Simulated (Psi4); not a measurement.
# CCSD(T)/def2-SVP (core potential) run of InSiH4F (SMILES [F][InH][SiH3])

Aim: the vertical singlet–triplet gap of InSiH4F at CCSD(T)/def2-SVP (core potential), from 2 runs. 

Program for the calculation: Psi4 1.11.

### 1 The structure to begin with

The species is InSiH4F (7 atoms), meant as a singlet with charge 0. As SMILES, `[F][InH][SiH3]`. The coordinates come from a PBE0-D4/def2-TZVP relaxation.

Bond lengths: F1–In2 1.968 Å, In2–Si3 2.558 Å, In2–H4 1.714 Å, Si3–H5 1.486 Å, Si3–H6 1.486 Å, Si3–H7 1.487 Å. Angles: F1–In2–Si3 109.2°, F1–In2–H4 109.4°, Si3–In2–H4 141.4°, In2–Si3–H5 109.2°, In2–Si3–H6 109.1°, In2–Si3–H7 111.4°, H5–Si3–H6 109.2°, H5–Si3–H7 109.0°, H6–Si3–H7 109.0°.

### 2 The energy at CCSD(T)/def2-SVP (core potential)

Contents of job.dat:

```
memory 2.2 GB

molecule {
  0 1
  F     -0.196000    -2.340000     1.298800
  In    -0.756000    -1.164900    -0.176800
  Si     0.528000     1.043100    -0.028600
  H     -1.937800    -1.965900    -1.125300
  H      1.986000     0.765900    -0.108800
  H      0.226000     1.696000     1.272200
  H      0.149800     1.965800    -1.131400
  symmetry c1
}

set {
  basis def2-SVP
  puream true
  e_convergence 1e-09
  d_convergence 1e-08
  scf_type pk
  num_frozen_docc 10
}

E = energy("ccsd(t)")
```

Run with:

```sh
psi4 -i job.dat -o job.out -n 1
```

job.out:

```text
[...]
    !!!  WARNING: ECP capability is in beta. Please check occupations closely.  !!!
[...]
  Running in c1 symmetry.
[...]
  Nuclear repulsion =  168.681564706163954
[...]
  Multiplicity = 1
[...]
  Nalpha       = 24
  Nbeta        = 24
[...]
    Number of basis functions: 78
[...]
   @RHF iter   1:  -579.65400940606708   -1.79756e+00   5.64855e-03 ADIIS/DIIS
[...]
   @RHF iter  11:  -579.74452306673879   -2.04636e-12   2.69548e-09 DIIS
[...]
    Orbital Energies [Eh]
    ---------------------
    Doubly Occupied:
       1A    -68.768049     2A    -26.176093     3A     -6.140972
       4A     -5.405240     5A     -4.251139     6A     -4.250792
       7A     -4.250749     8A     -3.666728     9A     -3.658241
      10A     -3.657334    11A     -1.427133    12A     -1.053204
      13A     -1.049801    14A     -1.046861    15A     -1.043205
      16A     -1.041147    17A     -0.729933    18A     -0.589518
      19A     -0.547761    20A     -0.541382    21A     -0.498297
      22A     -0.497716    23A     -0.476331    24A     -0.383077
[...]
  @RHF Final Energy:  -579.74452306673879
   => Energetics <=
    Nuclear Repulsion Energy =            168.6815647061639538
    One-Electron Energy =               -1214.5507707643548656
    Two-Electron Energy =                 466.1246829914521186
    Total Energy =                       -579.7445230667387932
[...]
 Multipole Moments:
 ------------------------------------------------------------------------------------
     Multipole            Electronic (a.u.)      Nuclear  (a.u.)        Total (a.u.)
 ------------------------------------------------------------------------------------
 L = 1.  Multiply by 2.5417464519 to convert [e a0] to [Debye]
 Dipole X            :        -22.9352595           22.6537000           -0.2815594
 Dipole Y            :        -25.4756301           26.3961768            0.9205468
 Dipole Z            :        -11.8667086           10.9066176           -0.9600911
 Magnitude           :                                                    1.3595797
[...]
      * MP2 total energy                      = -580.123102928671074
[...]
      * CCSD total energy                     = -580.160614803321550
[...]
      * CCSD(T) total energy                  = -580.169472319723809
[...]
```

Wall time 29 s (1 thread of AMD EPYC 7R43 (Zen 3), shared host); peak memory 0.4 GiB.

### 3 The triplet

Contents of job.in:

```
memory 2.2 GB

molecule geom {
  0 3
  F
  In 1 r2
  Si 2 r3 1 a3
  H 2 r4 1 a4 3 d4
  H 3 r5 2 a5 4 d5
  H 3 r6 5 a6 2 d6
  H 3 r7 5 a7 6 d7

  r2 = 1.967703
  r3 = 2.558492
  a3 = 109.21526
  r4 = 1.714032
  a4 = 109.3978
  d4 = -179.99118
  r5 = 1.486283
  a5 = 109.16118
  d5 = -120.91742
  r6 = 1.48646
  a6 = 109.17416
  d6 = 119.22393
  r7 = 1.486801
  a7 = 108.98082
  d7 = 118.89951
  symmetry c1
  no_reorient
  no_com
}

set globals {
  basis def2-SVP
  reference uhf
  puream true
  e_convergence 1e-09
  d_convergence 1e-08
  scf_type pk
  num_frozen_docc 10
  maxiter 100
}

result, w = energy('ccsd(t)', return_wfn=True)
print_variables()
```

Run with:

```sh
psi4 -i job.in -o job.out -n 1
```

job.out:

```text
[...]
    !!!  WARNING: ECP capability is in beta. Please check occupations closely.  !!!
[...]
  Running in c1 symmetry.
[...]
  Nuclear repulsion =  168.681576215732264
[...]
  Multiplicity = 3
[...]
  Nalpha       = 25
  Nbeta        = 23
[...]
    Number of basis functions: 78
[...]
   @UHF iter   1:  -579.48766361583466   -1.62190e+00   5.71269e-03 DIIS/ADIIS
[...]
   @UHF iter  16:  -579.58859305637407   -1.44382e-11   9.87655e-09 DIIS
[...]
   @S^2 Observed:                2.007062752E+00
[...]
    Orbital Energies [Eh]
    ---------------------
    Alpha Occupied:
       1A    -68.846710     2A    -26.175972     3A     -6.217468
       4A     -5.408777     5A     -4.333888     6A     -4.324943
       7A     -4.324373     8A     -3.668974     9A     -3.663438
      10A     -3.659753    11A     -1.427639    12A     -1.061229
      13A     -1.054163    14A     -1.052516    15A     -1.044300
      16A     -1.042985    17A     -0.802779    18A     -0.610098
      19A     -0.555563    20A     -0.553538    21A     -0.548047
      22A     -0.547648    23A     -0.505957    24A     -0.450961
      25A     -0.215092
    Alpha Virtual:
[...]
  @UHF Final Energy:  -579.58859305637407
   => Energetics <=
    Nuclear Repulsion Energy =            168.6815762157322638
    One-Electron Energy =               -1213.3380059422629529
    Two-Electron Energy =                 465.0678366701565096
    Total Energy =                       -579.5885930563740658
  UHF NO Occupations:
  HONO-2 :   23  A 1.9986416
  HONO-1 :   24  A 1.0000000
  HONO-0 :   25  A 1.0000000
  LUNO+0 :   26  A 0.0013584
  LUNO+1 :   27  A 0.0007189
[...]
 Multipole Moments:
 ------------------------------------------------------------------------------------
     Multipole            Electronic (a.u.)      Nuclear  (a.u.)        Total (a.u.)
 ------------------------------------------------------------------------------------
 L = 1.  Multiply by 2.5417464519 to convert [e a0] to [Debye]
 Dipole X            :          0.0007563           -0.0020385           -0.0012822
 Dipole Y            :         35.0822888          -36.4363587           -1.3540699
 Dipole Z            :          0.6058021            1.1375037            1.7433058
 Magnitude           :                                                    2.2074017
[...]
      * MP2 total energy                      = -579.958553847919234
[...]
      * CCSD total energy                     = -579.999260545273614
[...]
      * CCSD(T) total energy                     = -580.009478664169819
[...]
```

It took 1.8 min on 1 thread of AMD EPYC 7R43 (Zen 3), shared host; peak memory 0.42 GiB.

### 4 Outcome

At CCSD(T)/def2-SVP (core potential), 10 core orbitals frozen:

| quantity | value |
| --- | --- |
| singlet: total energy | -580.16947 Eh |
| singlet: HOMO energy (Hartree–Fock orbitals) | -10.42 eV |
| singlet: LUMO energy (Hartree–Fock orbitals) | 0.57 eV |
| singlet: HOMO–LUMO gap (Hartree–Fock orbitals) | 10.99 eV |
| singlet: correlation energy (10 core orbitals frozen) | -424.9 mEh |
| singlet: (T) correction | -8.86 mEh |
| singlet: T1 diagnostic | 0.014 |
| triplet: total energy | -580.00948 Eh |
| triplet: HOMO energy (Hartree–Fock orbitals) (highest over α and β) | -5.85 eV |
| triplet: LUMO energy (Hartree–Fock orbitals) (lowest over α and β) | -2.89 eV |
| triplet: correlation energy (10 core orbitals frozen) | -420.9 mEh |
| triplet: (T) correction | -10.22 mEh |
| triplet: ⟨S²⟩ of the reference determinant | 2.007 |
| triplet: T1 diagnostic | 0.037 |
| vertical energy of the triplet above the singlet | 4.354 eV |

In words: At this shape the triplet lies 4.35 eV (100 kcal/mol) above the singlet. The triples (singlet) make up 2.1 % of the correlation energy. The triples (triplet) make up 2.4 % of the correlation energy.
